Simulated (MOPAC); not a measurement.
# PM7 run of CH7ClSSi2 (SMILES C[SiH2]S[SiH2]Cl)

Aim: a structure relaxation of CH7ClSSi2. 

The results are computed with MOPAC 23.2.5.

7 further runs of the same task are left out: 7 set aside as unsound or not needed.

### 1 The molecule

CH7ClSSi2: 12 atoms, total charge 0, spin state singlet. As SMILES, `C[SiH2]S[SiH2]Cl`. All atoms were displaced at random from a relaxed shape. The run starts from this shape.

Bond lengths: C1–Si2 1.864 Å, Si2–S3 2.139 Å, S3–Si4 2.141 Å, Si4–Cl5 2.032 Å, C1–H6 1.075 Å, C1–H7 1.106 Å, C1–H8 1.092 Å, Si2–H9 1.478 Å, Si2–H10 1.484 Å, Si4–H11 1.484 Å, Si4–H12 1.478 Å. Some angles: C1–Si2–S3 111.3°, Si2–S3–Si4 94.9°, S3–Si4–Cl5 108.9°, C1–Si2–H9 112.3°, C1–Si2–H10 109.9°, S3–Si2–H9 106.9°, S3–Si2–H10 107.3°, Si2–C1–H6 110.5°, Si2–C1–H7 108.9°, Si2–C1–H8 111.6°.

### 2 A geometry optimisation at PM7

Contents of run.mop:

```
PM7 CYCLES=300 BONDS PRECISE DISP GNORM=0.02 AUX(PRECISION=6) THREADS=1
CH7ClSSi2 optimise

C     -1.974412    -0.378261     0.213951
Si    -0.366448    -1.041170    -0.456409
S      1.216677    -0.821597     0.965332
Si     1.874091     1.073514     0.216152
Cl     3.123830     1.920856     1.576172
H     -2.262783    -0.915511     1.099537
H     -2.768283    -0.534211    -0.539619
H     -1.905694     0.687908     0.439839
H     -0.448629    -2.478793    -0.787804
H      0.023723    -0.284572    -1.672227
H      2.633380     0.891191    -1.045620
H      0.722841     1.967962    -0.024207
```

Run with:

```bash
$ mopac run.mop
```

run.out:

```text
MOPAC v23.2.5
PM7 CALCULATION RESULTS
[...]
 *  GNORM      - EXIT WHEN GRADIENT NORM DROPS BELOW 0.020
[...]
           Empirical Formula: C H7 Si2 S Cl  =    12 atoms
      MOLECULAR POINT GROUP   :   C1
[...]
 CYCLE:     1 TIME:   0.012 TIME LEFT:  2.00D  GRAD.:    46.315 HEAT: -60.61691
[...]
 CYCLE:   153 TIME:   0.008 TIME LEFT:  2.00D  GRAD.:     0.038 HEAT: -71.94313
[...]
     SCF FIELD WAS ACHIEVED
[...]
                              SUM =        -71.94313 KCAL/MOL = FINAL HEAT OF FORMATION
          TOTAL ENERGY            =       -866.41848 EV
          ELECTRONIC ENERGY       =      -2887.06415 EV
          CORE-CORE REPULSION     =       2020.64566 EV
          COSMO AREA              =        165.10 SQUARE ANGSTROMS
          COSMO VOLUME            =        172.83 CUBIC ANGSTROMS
          GRADIENT NORM           =          0.03782          =       0.01092 PER ATOM
          IONIZATION POTENTIAL    =          9.724224 EV
          HOMO LUMO ENERGIES (EV) =         -9.724 -1.268
          NO. OF FILLED LEVELS    =         16
          MOLECULAR WEIGHT        =        142.7503         POINT GROUP:  C1
[...]
                             CARTESIAN COORDINATES
   1    C       -1.391553595    -0.169583970     1.018198287
   2   Si       -0.492016702    -0.980339589    -0.373475876
   3    S        1.635272222    -1.019176233    -0.117494002
   4   Si        2.398897541     0.938275399     0.079749259
   5   Cl        1.434196463     1.961667043     1.553696700
   6    H       -1.027050310    -0.512590609     2.008865549
   7    H       -2.479528545    -0.381145621     0.997685092
   8    H       -1.295572745     0.934771342     1.013950867
   9    H       -0.893706791    -2.384918645    -0.452339548
  10    H       -0.892875386    -0.339559722    -1.624886370
  11    H        3.820221720     0.822515916     0.415551636
  12    H        2.303648508     1.739601560    -1.142649477
[...]
              NET ATOMIC CHARGES AND DIPOLE CONTRIBUTIONS
  ATOM NO.   TYPE          CHARGE      No. of ELECS.   s-Pop       p-Pop       d-Pop
    1          C          -0.605198        4.6052     1.04970     3.55550
    2         Si           0.144554        3.8554     0.86972     2.81607     0.16965
    3          S          -0.352348        6.3523     1.86262     4.42362     0.06611
    4         Si           0.191137        3.8089     0.89489     2.74625     0.16773
    5         Cl          -0.241458        7.2415     1.98160     5.25713     0.00273
    6          H           0.184062        0.8159     0.81594
    7          H           0.180669        0.8193     0.81933
    8          H           0.182409        0.8176     0.81759
    9          H           0.079223        0.9208     0.92078
   10          H           0.067293        0.9327     0.93271
   11          H           0.091940        0.9081     0.90806
   12          H           0.077718        0.9223     0.92228
 DIPOLE           X         Y         Z       TOTAL
 POINT-CHG.    -0.802     0.154    -2.159     2.308
 HYBRID        -0.214     0.040     1.210     1.229
 SUM           -1.016     0.194    -0.949     1.404
[...]
 * JOB ENDED NORMALLY *
[...]
```

Wall time 1.6 s (1 thread of Arm Neoverse V1, shared host).

Step by step:

| step | energy from the first frame kept (eV) | largest force (eV/Å) |
| --- | --- | --- |
| 0 | 0.0000 | 1.3066 |
| 7 | -0.2178 | 0.7204 |
| 14 | -0.3260 | 0.1408 |
| 21 | -0.3420 | 0.0503 |
| 28 | -0.3452 | 0.0476 |
| 35 | -0.3495 | 0.0434 |
| 42 | -0.3520 | 0.0226 |
| 49 | -0.3524 | 0.0202 |
| 56 | -0.3539 | 0.0240 |
| 63 | -0.3556 | 0.0191 |
| 70 | -0.3557 | 0.0050 |
| 77 | -0.3557 | 0.0155 |
| 84 | -0.3598 | 0.1177 |
| 91 | -0.3774 | 0.2977 |
| 98 | -0.4249 | 0.2177 |
| 105 | -0.4627 | 0.2507 |
| 112 | -0.4810 | 0.0648 |
| 119 | -0.4895 | 0.0642 |
| 126 | -0.4911 | 0.0149 |
| 133 | -0.4911 | 0.0115 |
| 140 | -0.4912 | 0.0012 |
| 147 | -0.4911 | 0.0027 |
| 152 | -0.4912 | 0.0009 |

After the run. Bond lengths: C1–Si2 1.845 Å, Si2–S3 2.143 Å, S3–Si4 2.110 Å, Si4–Cl5 2.037 Å, C1–H6 1.110 Å, C1–H7 1.109 Å, C1–H8 1.109 Å, Si2–H9 1.463 Å, Si2–H10 1.462 Å, Si4–H11 1.465 Å, Si4–H12 1.465 Å. Some angles: C1–Si2–S3 113.7°, Si2–S3–Si4 110.7°, S3–Si4–Cl5 111.2°, C1–Si2–H9 109.2°, C1–Si2–H10 108.6°, S3–Si2–H9 105.2°, S3–Si2–H10 112.5°, Si2–C1–H6 112.2°, Si2–C1–H7 112.4°, Si2–C1–H8 113.1°.

### 3 Results

At PM7:

| quantity | value |
| --- | --- |
| total energy at the end | -31.84029 Eh |
| dipole moment | 1.40 D |
| HOMO energy | -9.72 eV |
| LUMO energy | -1.27 eV |
| HOMO–LUMO gap | 8.46 eV |
| dispersion energy | -2.56 kJ/mol |
| heat of formation | -71.9 kcal/mol |

In words: At the final geometry: Bond lengths: C1–Si2 1.845 Å, Si2–S3 2.143 Å, S3–Si4 2.110 Å, Si4–Cl5 2.037 Å, C1–H6 1.110 Å, C1–H7 1.109 Å, C1–H8 1.109 Å, Si2–H9 1.463 Å, Si2–H10 1.462 Å, Si4–H11 1.465 Å, Si4–H12 1.465 Å. Some angles: C1–Si2–S3 113.7°, Si2–S3–Si4 110.7°, S3–Si4–Cl5 111.2°, C1–Si2–H9 109.2°, C1–Si2–H10 108.6°, S3–Si2–H9 105.2°, S3–Si2–H10 112.5°, Si2–C1–H6 112.2°, Si2–C1–H7 112.4°, Si2–C1–H8 113.1°. The optimisation took 152 steps and changed the energy by -0.491 eV.
